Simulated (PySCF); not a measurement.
# C₇H₃N: runs on many settings, part 2 of 2

PySCF 2.14.0. Atoms count from 0. The steps go on from the part before.

## 5. Indirect couplings: PBE0/3-21G in acetone

Job settings and geometry (Å):

```
{"job": {"kind": "j", "xc": "PBE0", "basis": "3-21G", "solvent": "acetone", "scf": {"guess": "atom"}}, "charge": 0, "multiplicity": 1}
C      3.153739    -0.529459    -0.095787
C      1.975350     0.043260    -0.097898
C      0.854908     0.604787    -0.102994
C     -0.335852     1.187010    -0.111935
C     -1.522635     0.458771    -0.088345
C     -2.564658    -0.166866    -0.069695
C     -3.729272    -0.861097    -0.052244
N     -4.717900    -1.450710    -0.038540
H      3.254012    -1.602294    -0.072299
H      4.061389     0.051613    -0.117646
H     -0.423657     2.267656    -0.138660
```

Level: PBE0/3-21G indirect spin-spin coupling, non-relativistic, IEF-PCM acetone.

The log of the run:

```text
final grid: 105568 points
cycle   1  E = -320.8286995444  dE =  2.388e+00  |g| = 7.278e-01  |ddm| = 4.892e+00
cycle   2  E = -320.8136314302  dE =  1.507e-02  |g| = 7.865e-01  |ddm| = 4.174e+00
cycle   3  E = -320.9285524602  dE = -1.149e-01  |g| = 3.511e-01  |ddm| = 3.090e+00
cycle   4  E = -320.9572622317  dE = -2.871e-02  |g| = 2.432e-02  |ddm| = 6.669e-01
cycle   5  E = -320.9573760648  dE = -1.138e-04  |g| = 1.288e-02  |ddm| = 6.317e-02
cycle   6  E = -320.9574136929  dE = -3.763e-05  |g| = 5.245e-03  |ddm| = 2.102e-02
cycle   7  E = -320.9574204714  dE = -6.778e-06  |g| = 1.417e-03  |ddm| = 6.981e-03
cycle   8  E = -320.9574209734  dE = -5.020e-07  |g| = 4.335e-04  |ddm| = 1.849e-03
cycle   9  E = -320.9574210207  dE = -4.728e-08  |g| = 2.805e-05  |ddm| = 8.470e-04
cycle  10  E = -320.9574210209  dE = -2.343e-10  |g| = 2.262e-05  |ddm| = 9.901e-05
converged SCF energy = -320.9574210209

Indirect spin-spin couplings (Hz)
  i      j    bonds     total        FC       PSO       DSO        SD
  0 C    1 C    1     86.327    91.382    -5.209     0.154         -
  0 C    2 C    2    -12.200   -11.003    -1.043    -0.153         -
  0 C    3 C    3     18.670    18.438     0.320    -0.088         -
  0 C    4 C    4    -12.495   -12.476     0.021    -0.041         -
  0 C    5 C    5      8.217     8.054     0.196    -0.033         -
  0 C    6 C    6     -4.966    -4.944    -0.004    -0.018         -
  0 C    7 N    7     -2.562    -1.618    -0.041     0.010    -0.912
  0 C    8 H    1    135.527   134.739     0.213     0.575         -
  0 C    9 H    1    135.821   135.041     0.208     0.573         -
  0 C   10 H    4    -11.244   -11.072     0.119    -0.291         -
  1 C    2 C    1    130.451   133.514    -3.252     0.190         -
  1 C    3 C    2     -9.383    -8.783    -0.472    -0.128         -
  1 C    4 C    3     13.287    13.430    -0.101    -0.043         -
  1 C    5 C    4     -6.436    -6.445     0.048    -0.039         -
  1 C    6 C    5      4.106     4.121     0.004    -0.018         -
  1 C    7 N    6      1.722     1.339     0.009     0.012     0.362
  1 C    8 H    2    -14.967   -13.507    -0.967    -0.493         -
  1 C    9 H    2    -15.242   -13.767    -0.976    -0.498         -
  1 C   10 H    3     13.428    13.628     0.207    -0.407         -
  2 C    3 C    1     91.621    96.362    -4.958     0.217         -
  2 C    4 C    2    -15.633   -16.035     0.407    -0.005         -
  2 C    5 C    3     11.194    11.875    -0.627    -0.054         -
  2 C    6 C    4     -6.819    -6.814     0.020    -0.025         -
  2 C    7 N    5     -2.525    -2.162     0.231     0.015    -0.609
  2 C    8 H    3     15.435    15.756     0.110    -0.431         -
  2 C    9 H    3     15.134    15.455     0.105    -0.426         -
  2 C   10 H    2    -17.583   -16.321    -0.871    -0.392         -
  3 C    4 C    1     76.078    78.046    -2.203     0.235         -
  3 C    5 C    2     -3.707    -3.311    -0.278    -0.119         -
  3 C    6 C    3      7.523     7.489     0.086    -0.053         -
  3 C    7 N    4      2.758     2.154    -0.129     0.025     0.708
  3 C    8 H    4    -11.466   -11.310     0.114    -0.270         -
  3 C    9 H    4    -11.743   -11.603     0.122    -0.262         -
  3 C   10 H    1    140.768   139.208     0.670     0.891         -
  4 C    5 C    1    157.460   152.913     4.377     0.170         -
  4 C    6 C    2     -1.270    -0.813    -0.344    -0.113         -
  4 C    7 N    3    -10.141    -3.460    -3.801     0.048    -2.928
  4 C    8 H    5      9.841     9.908     0.024    -0.091         -
  4 C    9 H    5      9.612     9.738     0.057    -0.183         -
  4 C   10 H    2    -13.568   -13.092    -0.221    -0.256         -
  5 C    6 C    1    115.746   117.152    -1.673     0.266         -
  5 C    7 N    2      8.277     5.288     1.206     0.069     1.714
  5 C    8 H    6     -4.100    -4.065     0.036    -0.071         -
  5 C    9 H    6     -4.204    -4.132     0.085    -0.158         -
  5 C   10 H    3      9.660     9.599     0.455    -0.393         -
  6 C    7 N    1    -13.435    -9.604     0.497    -0.030    -4.297
  6 C    8 H    7      2.640     2.671     0.000    -0.031         -
  6 C    9 H    7      2.612     2.685     0.026    -0.100         -
  6 C   10 H    4     -5.457    -5.325     0.061    -0.193         -
  7 N    8 H    8      0.880     0.866     0.000     0.026    -0.013
  7 N    9 H    8      0.991     0.871    -0.013     0.046     0.087
  7 N   10 H    5     -1.641    -1.684    -0.127     0.089     0.081
  8 H    9 H    2    -18.079   -16.232     1.767    -3.613         -
  8 H   10 H    5      9.833    10.616     0.376    -1.159         -
  9 H   10 H    5     10.449    10.956     0.205    -0.712         -
```

Wall time 7.1 s (1 thread of Intel Xeon Platinum 8488C, shared host).

The run ended normally, but its values are not to be used for the molecule: the reference is near a triplet instability, so Fermi-contact and spin-dipole terms are unreliable. Its HOMO lies at -7.08 eV, against -7.37 eV in step 2 (PBE0/pcSseg-1), a different level, so the two don't compare directly.

## 6. Excited states and response: LC-wPBE/3-21G

The job, as its differences from that of step 5:

```diff
@@ -1,2 +1,2 @@
-{"job": {"kind": "j", "xc": "PBE0", "basis": "3-21G", "solvent": "acetone", "scf": {"guess": "atom"}}, "charge": 0, "multiplicity": 1}
+{"job": {"kind": "uv", "xc": "LC-wPBE", "basis": "3-21G", "nstates": 25, "ntriplets": 0, "tda": false, "scf": {"damp": 0.2}}, "charge": 0, "multiplicity": 1}
 C      3.153739    -0.529459    -0.095787
```

Level: TDDFT LC-wPBE/3-21G, vertical, gas phase, core orbitals frozen in the response.

The log of the run:

```text
damping 0.20 in the first 6 cycles
final grid: 105568 points
cycle   1  E = -320.9595565711  dE =  1.717e+00  |g| = 5.277e-01  |ddm| = 4.668e+00
cycle   2  E = -320.9817960613  dE = -2.224e-02  |g| = 5.635e-01  |ddm| = 2.952e+00
cycle   3  E = -320.9840011162  dE = -2.205e-03  |g| = 5.698e-01  |ddm| = 2.324e+00
cycle   4  E = -320.9852439605  dE = -1.243e-03  |g| = 5.606e-01  |ddm| = 2.598e+00
cycle   5  E = -320.9860380637  dE = -7.941e-04  |g| = 5.713e-01  |ddm| = 2.568e+00
cycle   6  E = -320.9087637274  dE =  7.727e-02  |g| = 8.200e-01  |ddm| = 3.486e+00
cycle   7  E = -320.7419188779  dE =  1.668e-01  |g| = 1.249e+00  |ddm| = 4.360e+00
cycle   8  E = -321.0510075219  dE = -3.091e-01  |g| = 3.389e-02  |ddm| = 1.977e+00
cycle   9  E = -321.0511997999  dE = -1.923e-04  |g| = 2.131e-02  |ddm| = 5.381e-02
cycle  10  E = -321.0513048601  dE = -1.051e-04  |g| = 4.429e-03  |ddm| = 2.716e-02
cycle  11  E = -321.0513107132  dE = -5.853e-06  |g| = 7.983e-04  |ddm| = 9.031e-03
cycle  12  E = -321.0513110144  dE = -3.012e-07  |g| = 3.212e-04  |ddm| = 5.321e-03
cycle  13  E = -321.0513110605  dE = -4.608e-08  |g| = 9.144e-05  |ddm| = 7.306e-04
cycle  14  E = -321.0513110522  dE =  8.261e-09  |g| = 3.483e-05  |ddm| = 2.539e-04
cycle  15  E = -321.0513110681  dE = -1.592e-08  |g| = 1.162e-05  |ddm| = 1.346e-04
cycle  16  E = -321.0513110683  dE = -1.985e-10  |g| = 5.242e-06  |ddm| = 4.998e-05
converged SCF energy = -321.0513110683

Static polarisability (au): isotropic 86.715, principal 18.697 52.874 188.573

Singlet excitations
state   eV       nm        f      main configurations
  1   4.1420    299.3   0.00001   H-2->L 0.53, H-1->L 0.41
  2   4.7045    263.5   0.71652   H->L 0.86
  3   4.9018    252.9   0.00010   H-1->L 0.33, H-2->L 0.25, H->L+1 0.24
  4   5.1709    239.8   0.00009   H->L+1 0.59, H-1->L 0.14, H-2->L 0.12
  5   6.1577    201.3   0.35531   H-3->L 0.36, H-1->L+1 0.18, H-2->L+1 0.17
  6   6.2839    197.3   0.00008   H->L+3 0.81, H-3->L+1 0.11
  7   7.4048    167.4   0.08422   H-3->L 0.47, H->L+2 0.32
  8   7.7268    160.5   0.00027   H-1->L+2 0.26, H-6->L 0.23, H-2->L+2 0.12
  9   8.0824    153.4   0.00032   H-3->L+1 0.38, H-5->L+1 0.19, H-1->L+2 0.10
 10   8.1238    152.6   1.06755   H-1->L+1 0.30, H->L+2 0.19, H-2->L+3 0.18
 11   8.4203    147.2   0.02521   H-4->L 0.69, H-4->L+2 0.28
 12   8.5570    144.9   0.25818   H-5->L 0.36, H-2->L+1 0.21, H-1->L+1 0.16
 13   8.6767    142.9   0.00015   H-6->L 0.25, H-6->L+2 0.20, H-1->L+2 0.20
 14   8.7965    140.9   0.17334   H-7->L 0.27, H-6->L+1 0.21, H-2->L+1 0.16
 15   8.8680    139.8   0.00002   H-3->L+3 0.18, H-2->L+2 0.14, H-5->L+3 0.14
 16   8.8734    139.7   0.01971   H-4->L+1 0.79
 17   9.0653    136.8   0.00029   H-2->L+2 0.34, H-7->L+1 0.15
 18   9.1137    136.0   0.43014   H-5->L 0.25, H-2->L+1 0.24, H-7->L 0.18
 19   9.2393    134.2   0.00015   H-7->L+1 0.33, H-5->L+3 0.22, H-3->L+3 0.19
 20   9.6514    128.5   0.60972   H-2->L+3 0.39, H->L+2 0.19, H-1->L+1 0.13
 21   9.8597    125.7   0.00059   H-8->L 0.79, H-8->L+2 0.09
 22  10.0027    124.0   0.02463   H-1->L+3 0.58, H-2->L+3 0.18, H-3->L+2 0.09
 23  10.4274    118.9   0.01491   H-9->L 0.81
 24  10.5968    117.0   0.13336   H-7->L 0.29, H-6->L+1 0.17, H-3->L+2 0.16
 25  10.9309    113.4   0.00010   H-10->L 0.74
```

It took 12 s on 1 thread of Intel Xeon Platinum 8488C, shared host.

Key values: HOMO -9.50 eV, LUMO -0.83 eV; lowest singlet 4.14 eV.

## 7. Comparing the runs: electronic excitations

Excitations and ground-state properties, with basis size and wall time:

| run | lowest singlet (eV) | brightest (eV) | f | gap (eV) | α (Å³) | μ (D) | functions | time |
| --- | --- | --- | --- | --- | --- | --- | --- | --- |
| PBE0/def2-SVPD | 3.72 | 4.11 | 0.648 | 4.23 | 17.36 | 5.75 | 184 | 18 s |
| LC-wPBE/3-21G | 4.14 | 8.12 | 1.068 | 8.67 | 12.85 | 5.30 | 78 | 12 s |

## 8. Outcome

The summary covers parts 1 to 2.

```
                                                              quantity                                             value
                                13C shifts against TMS (PBE0/pcSseg-1)  201.0, 178.5, 114.5, 111.8, 94.1, 81.6, 79.3 ppm
1H shifts against TMS (PBE0/pcSseg-1, means over atoms taken as alike)                                    6.10, 5.96 ppm
                                15N shifts against NH3 (PBE0/pcSseg-1)                                         323.9 ppm
                                       lowest singlet (PBE0/def2-SVPD)                       3.72 eV (334 nm), f = 0.000
                              brightest single state of those computed                       state 2, 4.11 eV, f = 0.648
                                                        lowest triplet                                           2.06 eV
                                           range of the lowest singlet                                   3.72 to 4.14 eV
                                         property runs in this session   5, of which 1 failed and 1 gave unsound results
```

**Reading.** Single values in the summary come from the first sound run of each kind (PBE0/pcSseg-1; PBE0/def2-SVPD), which need not be the best level. At PBE0/pcSseg-1: The widest tensor belongs to N7: span 497 ppm, with a paramagnetic part of -398 ppm. The lowest singlet, at 3.72 eV, is HOMO−1→LUMO 0.89, HOMO−2→LUMO 0.10 and is dark; of the 6 states computed, the strongest absorption comes from state 2 at 4.11 eV. The lowest triplet lies 1.66 eV below the lowest singlet (triplets in Tamm-Dancoff, singlets in full TDDFT). The lowest singlet runs from 3.72 eV (PBE0/def2-SVPD) to 4.14 eV (LC-wPBE/3-21G), while the orbital gap spans 4.23 to 8.67 eV. The lowest state need not be the same one in every run. The runs solved for a few states only, so the brightest column depends on that window.
